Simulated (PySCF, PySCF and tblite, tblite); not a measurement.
# C6H10F2: a path driven as ring inversion, and NMR exchange

Aim: the barrier and rate of ring inversion in C6H10F2 (`F[C@@H]1CCCC[C@@H]1F`), and what it does to NMR lines.

Programs: PySCF 2.14.0 with density-fitted response routines of our own, and tblite 0.8.0. All values are computed, except where a source is named. Atoms count from 0 throughout.

## Step 1: The molecule as given

18 atoms, charge 0, multiplicity 1; geometry from: force field or distance geometry start.

Bonds of the start (Å): C1–C2 1.52, C1–C6 1.53, C1–H8 1.08, C2–C3 1.53, C2–H10 1.10, C2–H9 1.10, C3–C4 1.54, C3–H11 1.08, C3–H12 1.11, C4–C5 1.53, C4–H13 1.10, C4–H14 1.09, C5–C6 1.53, C5–H15 1.10, C5–H16 1.09, C6–F7 1.37, C6–H17 1.09, F0–C1 1.37.

## Step 2: GFN2-xTB relaxation, start minimum

The job: settings as JSON, then the geometry in Å.

```
{"job": {"xc": "GFN2-xTB", "basis": "xTB", "kind": "relax"}, "charge": 0, "multiplicity": 1}
F      1.730700     2.001900     0.628000
C      0.856600     1.179200    -0.029500
C     -0.475200     1.194000     0.695500
C     -1.467500     0.235100     0.032500
C     -0.892300    -1.186400    -0.051200
C      0.472000    -1.202900    -0.746100
C      1.445200    -0.230500    -0.076100
F      1.669500    -0.675300     1.203600
H      0.753000     1.562100    -1.036400
H     -0.350500     0.939700     1.754100
H     -0.895300     2.212900     0.675700
H     -1.722300     0.583800    -0.962800
H     -2.405100     0.207500     0.624900
H     -1.582300    -1.828800    -0.612200
H     -0.800800    -1.599000     0.951400
H      0.880100    -2.217800    -0.684800
H      0.363000    -0.935100    -1.798100
H      2.412300    -0.234200    -0.580300
```

Started as:

```console
$ OMP_NUM_THREADS=1 python ens_run.py task.json out
```

The driver reads the study from task.json and runs its stages one after another.

The program printed:

```text
step      E/eV     max force
  0    -746.50817    0.829
  1    -746.53487    0.307
  2    -746.54026    0.159
  3    -746.54240    0.127
  4    -746.54438    0.107
  5    -746.54633    0.099
  6    -746.54775    0.100
  7    -746.54883    0.099
  8    -746.55008    0.089
  9    -746.55180    0.119
 10    -746.55374    0.120
 11    -746.55543    0.096
 12    -746.55672    0.093
 13    -746.55781    0.073
 14    -746.55872    0.069
 15    -746.55933    0.067
 16    -746.55974    0.061
 17    -746.56008    0.045
 18    -746.56035    0.035
 19    -746.56049    0.022
 20    -746.56054    0.016
 21    -746.56057    0.013
 22    -746.56061    0.013
 23    -746.56064    0.011
 24    -746.56066    0.010
 25    -746.56068    0.011
 26    -746.56069    0.011
 27    -746.56071    0.009
 28    -746.56072    0.009
 29    -746.56073    0.009
 30    -746.56073    0.007
 31    -746.56074    0.005
 32    -746.56074    0.005
 33    -746.56075    0.005
 34    -746.56075    0.005
 35    -746.56076    0.004
 36    -746.56076    0.005
 37    -746.56076    0.004
 38    -746.56077    0.005
 39    -746.56077    0.005
 40    -746.56078    0.005
 41    -746.56078    0.005
 42    -746.56079    0.007
 43    -746.56079    0.006
 44    -746.56079    0.003
 45    -746.56079    0.003
```

It took 0.29 s on 1 thread of Intel Xeon Platinum 8488C, shared host.

Relaxing gained 0.053 eV and moved the atoms by 0.05 Å on average (rms).

## Step 3: Relaxed scan, ring torsion 3 driven

The job: settings as JSON, then the geometry in Å.

```
{"job": {"xc": "GFN2-xTB", "basis": "xTB", "coordinate": [["t", [3, 4, 5, 6], 1.0]], "kind": "drive"}, "charge": 0, "multiplicity": 1}
F      1.727514     2.041697     0.563279
C      0.837056     1.168423    -0.026795
C     -0.491647     1.179657     0.715555
C     -1.466208     0.236716     0.014793
C     -0.894504    -1.177746    -0.037594
C      0.458743    -1.196086    -0.747919
C      1.430338    -0.241564    -0.059006
F      1.653488    -0.682639     1.229746
H      0.715329     1.520909    -1.060326
H     -0.318150     0.851185     1.741885
H     -0.882554     2.197800     0.742140
H     -1.653208     0.595192    -1.000714
H     -2.416743     0.231454     0.549621
H     -1.586640    -1.843267    -0.555514
H     -0.762611    -1.551200     0.979424
H      0.877698    -2.203161    -0.726350
H      0.348926    -0.889569    -1.789293
H      2.414413    -0.231485    -0.544590
```

The program printed:

```text
point  coordinate     E/eV
  0     43.400     -746.51045
  1     29.600     -746.39602
  2     15.300     -746.26542
  3      0.600     -746.16608
  4    -14.300     -746.13699
  5    -28.900     -746.17746
  6    -43.200     -746.25151
  7    -57.000     -746.31362
```

Wall time 1.3 s (1 thread of Intel Xeon Platinum 8488C, shared host).

The highest point is number 4, 8.6 kcal/mol above the first.

## Step 4: Relaxed scan, ring torsion 0 driven

The job: settings as JSON, then the geometry in Å.

```
{"job": {"xc": "GFN2-xTB", "basis": "xTB", "coordinate": [["t", [6, 1, 2, 3], 1.0]], "kind": "drive"}, "charge": 0, "multiplicity": 1}
F      1.632087     2.147809     0.130313
C      0.739106     1.151010    -0.194287
C     -0.406822     1.109649     0.805711
C     -1.499018     0.156385     0.300415
C     -0.931247    -0.917155    -0.637004
C      0.458394    -1.360743    -0.190567
C      1.464560    -0.201985    -0.213006
F      2.260801    -0.292964     0.911578
H      0.379307     1.394983    -1.201847
H     -0.004188     0.771977     1.762109
H     -0.802059     2.115699     0.948076
H     -2.268489     0.718396    -0.230858
H     -1.976083    -0.320143     1.157492
H     -0.875908    -0.535967    -1.658515
H     -1.598019    -1.780256    -0.649226
H      0.405011    -1.728601     0.835986
H      0.815698    -2.177704    -0.817893
H      2.154180    -0.253264    -1.064045
```

The program printed:

```text
point  coordinate     E/eV
  0    -53.500     -746.33627
  1    -39.600     -746.37906
  2    -25.900     -746.37563
  3    -11.900     -746.33601
  4      2.500     -746.29231
  5     17.000     -746.28670
  6     31.000     -746.28726
  7     44.700     -746.24753
  8     59.700     -746.26838
```

Wall time 3 s (1 thread of Intel Xeon Platinum 8488C, shared host).

The highest point is number 7, 2.0 kcal/mol above the first.

## Step 5: Relaxed scan, ring torsion 3 driven

The job: settings as JSON, then the geometry in Å.

```
{"job": {"xc": "GFN2-xTB", "basis": "xTB", "coordinate": [["t", [3, 4, 5, 6], 1.0]], "kind": "drive"}, "charge": 0, "multiplicity": 1}
F      0.946698     0.477287     1.808232
C      1.014447     0.852913     0.484972
C     -0.331494     1.416422     0.043189
C     -1.461527     0.395822     0.258833
C     -0.941380    -1.045347     0.247039
C      0.175444    -1.202446    -0.778363
C      1.390104    -0.351804    -0.396567
F      2.319718    -1.124704     0.266128
H      1.806018     1.612281     0.440879
H     -0.539708     2.329399     0.601413
H     -0.242663     1.679197    -1.011883
H     -2.208769     0.527728    -0.525399
H     -1.948517     0.585880     1.215366
H     -1.758337    -1.729765     0.015730
H     -0.554028    -1.309853     1.231287
H      0.496565    -2.243060    -0.838340
H     -0.180940    -0.898763    -1.764093
H      1.905006     0.016623    -1.294298
```

The program printed:

```text
point  coordinate     E/eV
  0     51.400     -746.25530
  1     38.200     -746.17763
  2     24.500     -746.10523
  3     10.500     -746.07527
  4     -3.700     -746.11934
  5    -17.700     -746.23976
  6    -31.100     -746.37846
  7    -44.200     -746.49992
  8    -56.800     -746.55915
```

It took 1.6 s on 1 thread of Intel Xeon Platinum 8488C, shared host.

The highest point is number 3, 4.2 kcal/mol above the first.

## Step 6: Nudged elastic band, leg 1

The job: settings as JSON, then the geometry in Å.

```
{"job": {"xc": "GFN2-xTB", "basis": "xTB", "kind": "neb"}, "charge": 0, "multiplicity": 1}
F      1.727514     2.041697     0.563279
C      0.837056     1.168423    -0.026795
C     -0.491647     1.179657     0.715555
C     -1.466208     0.236716     0.014793
C     -0.894504    -1.177746    -0.037594
C      0.458743    -1.196086    -0.747919
C      1.430338    -0.241564    -0.059006
F      1.653488    -0.682639     1.229746
H      0.715329     1.520909    -1.060326
H     -0.318150     0.851185     1.741885
H     -0.882554     2.197800     0.742140
H     -1.653208     0.595192    -1.000714
H     -2.416743     0.231454     0.549621
H     -1.586640    -1.843267    -0.555514
H     -0.762611    -1.551200     0.979424
H      0.877698    -2.203161    -0.726350
H      0.348926    -0.889569    -1.789293
H      2.414413    -0.231485    -0.544590
```

The program printed:

```text
image   E - E0 / eV
  0       0.0000
  1       0.0876
  2       0.2765
  3       0.4106
  4       0.3955
  5       0.2860
  6       0.2381
```

It took 1.4 s on 1 thread of Intel Xeon Platinum 8488C, shared host; peak memory 0.2 GiB.

The highest point is number 3, 9.5 kcal/mol above the first.

## Step 7: Saddle search, leg 1

The job: settings as JSON, then the geometry in Å.

```
{"job": {"xc": "GFN2-xTB", "basis": "xTB", "kind": "saddle"}, "charge": 0, "multiplicity": 1}
F      1.657440     2.175314     0.270724
C      0.767533     1.197090    -0.119013
C     -0.418177     1.115495     0.826524
C     -1.492101     0.278245     0.144439
C     -0.993009    -1.092563    -0.352352
C      0.533127    -1.320694    -0.459656
C      1.474703    -0.153909    -0.136725
F      2.021821    -0.363931     1.117361
H      0.449218     1.467064    -1.134620
H     -0.095412     0.662416     1.764850
H     -0.795230     2.116767     1.038663
H     -1.877170     0.849893    -0.702647
H     -2.322424     0.127268     0.834930
H     -1.429130    -1.268195    -1.336984
H     -1.394316    -1.863239     0.305329
H      0.818265    -2.121432     0.225667
H      0.762918    -1.671637    -1.465145
H      2.331945    -0.133952    -0.821344
```

The program printed:

```text
step      E/eV     max force
  0    -746.15022   0.0502
  1    -746.14110   0.0929
  2    -746.14657   0.0426
  3    -746.14193   0.0512
  4    -746.13866   0.0674
  5    -746.13845   0.0387
  6    -746.13854   0.0010
lowest wavenumbers (cm-1): -205.7 58.0 181.5 249.2 331.0 351.9
```

Run time: 2.5 s. Hardware: 1 thread of Intel Xeon Platinum 8488C, shared host; peak memory 0.2 GiB.

Point group C1; 1 imaginary mode, 206i cm⁻¹, carried by C4, H14, H13, C5. Steps downhill from it reached both ends.

## Step 8: Nudged elastic band, leg 3

The job: settings as JSON, then the geometry in Å.

```
{"job": {"xc": "GFN2-xTB", "basis": "xTB", "kind": "neb"}, "charge": 0, "multiplicity": 1}
F      1.770684     2.044118     0.155053
C      0.841443     1.093544    -0.215682
C     -0.479182     1.339002     0.514367
C     -1.301721     0.047090     0.602074
C     -1.011672    -0.857098    -0.593184
C      0.437115    -1.357543    -0.533106
C      1.375549    -0.308290     0.070202
F      1.461929    -0.502534     1.436103
H      0.735169     1.199995    -1.302853
H     -0.246656     1.704368     1.515343
H     -1.034604     2.118489    -0.008910
H     -2.363348     0.291776     0.643052
H     -1.047850    -0.491382     1.515983
H     -1.182017    -0.301554    -1.517650
H     -1.690210    -1.710746    -0.592224
H      0.499035    -2.245572     0.098017
H      0.786760    -1.627580    -1.529611
H      2.402083    -0.411091    -0.301667
```

The program printed:

```text
image   E - E0 / eV
  0       0.0000
  1       0.0512
  2       0.1041
  3       0.0953
  4       0.1526
  5       0.1657
  6       0.0931
```

It took 1.6 s on 1 thread of Intel Xeon Platinum 8488C, shared host; peak memory 0.2 GiB.

The highest point is number 5, 3.8 kcal/mol above the first.

## Step 9: Saddle search, leg 3

The job: settings as JSON, then the geometry in Å.

```
{"job": {"xc": "GFN2-xTB", "basis": "xTB", "kind": "saddle"}, "charge": 0, "multiplicity": 1}
F      1.083767     0.906567     1.740070
C      1.021491     0.974370     0.366710
C     -0.391489     1.382465    -0.033312
C     -1.396253     0.336946     0.453354
C     -0.980465    -1.097591     0.078598
C      0.226923    -1.129486    -0.854437
C      1.414348    -0.397618    -0.234468
F      1.960419    -1.181969     0.755864
H      1.754555     1.739588     0.078750
H     -0.619938     2.346485     0.424688
H     -0.433947     1.503932    -1.116032
H     -2.378716     0.574974     0.045253
H     -1.461973     0.416674     1.538853
H     -1.809535    -1.621863    -0.398710
H     -0.718730    -1.648769     0.982434
H      0.523657    -2.164709    -1.034353
H     -0.008417    -0.674425    -1.816804
H      2.214304    -0.265572    -0.976456
```

The program printed:

```text
step      E/eV     max force
  0    -746.21829   0.0331
  1    -746.21314   0.0825
  2    -746.21750   0.0219
  3    -746.21411   0.0425
  4    -746.21137   0.0310
  5    -746.20882   0.0893
  6    -746.21033   0.0097
  7    -746.20925   0.0149
  8    -746.20879   0.0163
  9    -746.20880   0.0035
lowest wavenumbers (cm-1): -70.6 127.9 193.3 247.2 362.4 398.7
```

It took 4.9 s on 1 thread of Intel Xeon Platinum 8488C, shared host; peak memory 0.2 GiB.

Point group Cs; 1 imaginary mode, 71i cm⁻¹, carried by F7, F0, C3, C4. It was not shown to link both ends.

## Step 10: Saddle search, leg 3

The job: settings as JSON, then the geometry in Å.

```
{"job": {"xc": "GFN2-xTB", "basis": "xTB", "kind": "saddle"}, "charge": 0, "multiplicity": 1}
F      1.352478     1.409459     1.495565
C      1.021173     1.071562     0.204675
C     -0.462315     1.348600    -0.026295
C     -1.262276     0.234733     0.639659
C     -1.069982    -1.074247    -0.139210
C      0.292632    -1.130148    -0.847928
C      1.374375    -0.415110    -0.045593
F      1.517961    -1.056284     1.165726
H      1.645303     1.711192    -0.434873
H     -0.701846     2.314236     0.423591
H     -0.672101     1.404982    -1.094027
H     -2.321228     0.488491     0.688707
H     -0.897918     0.119310     1.661386
H     -1.853948    -1.181507    -0.890404
H     -1.153781    -1.914247     0.549678
H      0.595624    -2.169649    -0.981738
H      0.242363    -0.665657    -1.833548
H      2.353488    -0.495715    -0.535372
```

The program printed:

```text
step      E/eV     max force
  0    -746.24753   0.2808
  1    -746.25420   0.0894
  2    -746.24888   0.0832
  3    -746.24315   0.0343
  4    -746.23743   0.0805
  5    -746.23863   0.0374
  6    -746.23415   0.0247
  7    -746.22815   0.0383
  8    -746.22280   0.0389
  9    -746.21640   0.0771
 10    -746.22021   0.0295
 11    -746.21700   0.0228
 12    -746.21317   0.0296
 13    -746.21048   0.0391
 14    -746.20900   0.0359
 15    -746.20862   0.0623
 16    -746.20880   0.0020
lowest wavenumbers (cm-1): -71.2 127.3 193.2 247.2 362.4 398.7
```

Run time: 6.7 s. Hardware: 1 thread of Intel Xeon Platinum 8488C, shared host; peak memory 0.2 GiB.

Point group Cs; 1 imaginary mode, 71i cm⁻¹, carried by F0, F7, C3, C4. It was not shown to link both ends.

## Step 11: Nudged elastic band, leg 4

The job: settings as JSON, then the geometry in Å.

```
{"job": {"xc": "GFN2-xTB", "basis": "xTB", "kind": "neb"}, "charge": 0, "multiplicity": 1}
F      0.946698     0.477287     1.808232
C      1.014447     0.852913     0.484972
C     -0.331494     1.416422     0.043189
C     -1.461527     0.395822     0.258833
C     -0.941380    -1.045347     0.247039
C      0.175444    -1.202446    -0.778363
C      1.390104    -0.351804    -0.396567
F      2.319718    -1.124704     0.266128
H      1.806018     1.612281     0.440879
H     -0.539708     2.329399     0.601413
H     -0.242663     1.679197    -1.011883
H     -2.208769     0.527728    -0.525399
H     -1.948517     0.585880     1.215366
H     -1.758337    -1.729765     0.015730
H     -0.554028    -1.309853     1.231287
H      0.496565    -2.243060    -0.838340
H     -0.180940    -0.898763    -1.764093
H      1.905006     0.016623    -1.294298
```

The program printed:

```text
image   E - E0 / eV
  0       0.0000
  1       0.0691
  2       0.1854
  3       0.1907
  4       0.0252
  5      -0.1794
  6      -0.2699
```

Wall time 1.4 s (1 thread of Intel Xeon Platinum 8488C, shared host); peak memory 0.2 GiB.

The highest point is number 3, 4.4 kcal/mol above the first.

(Continued in part 2 of 3.)
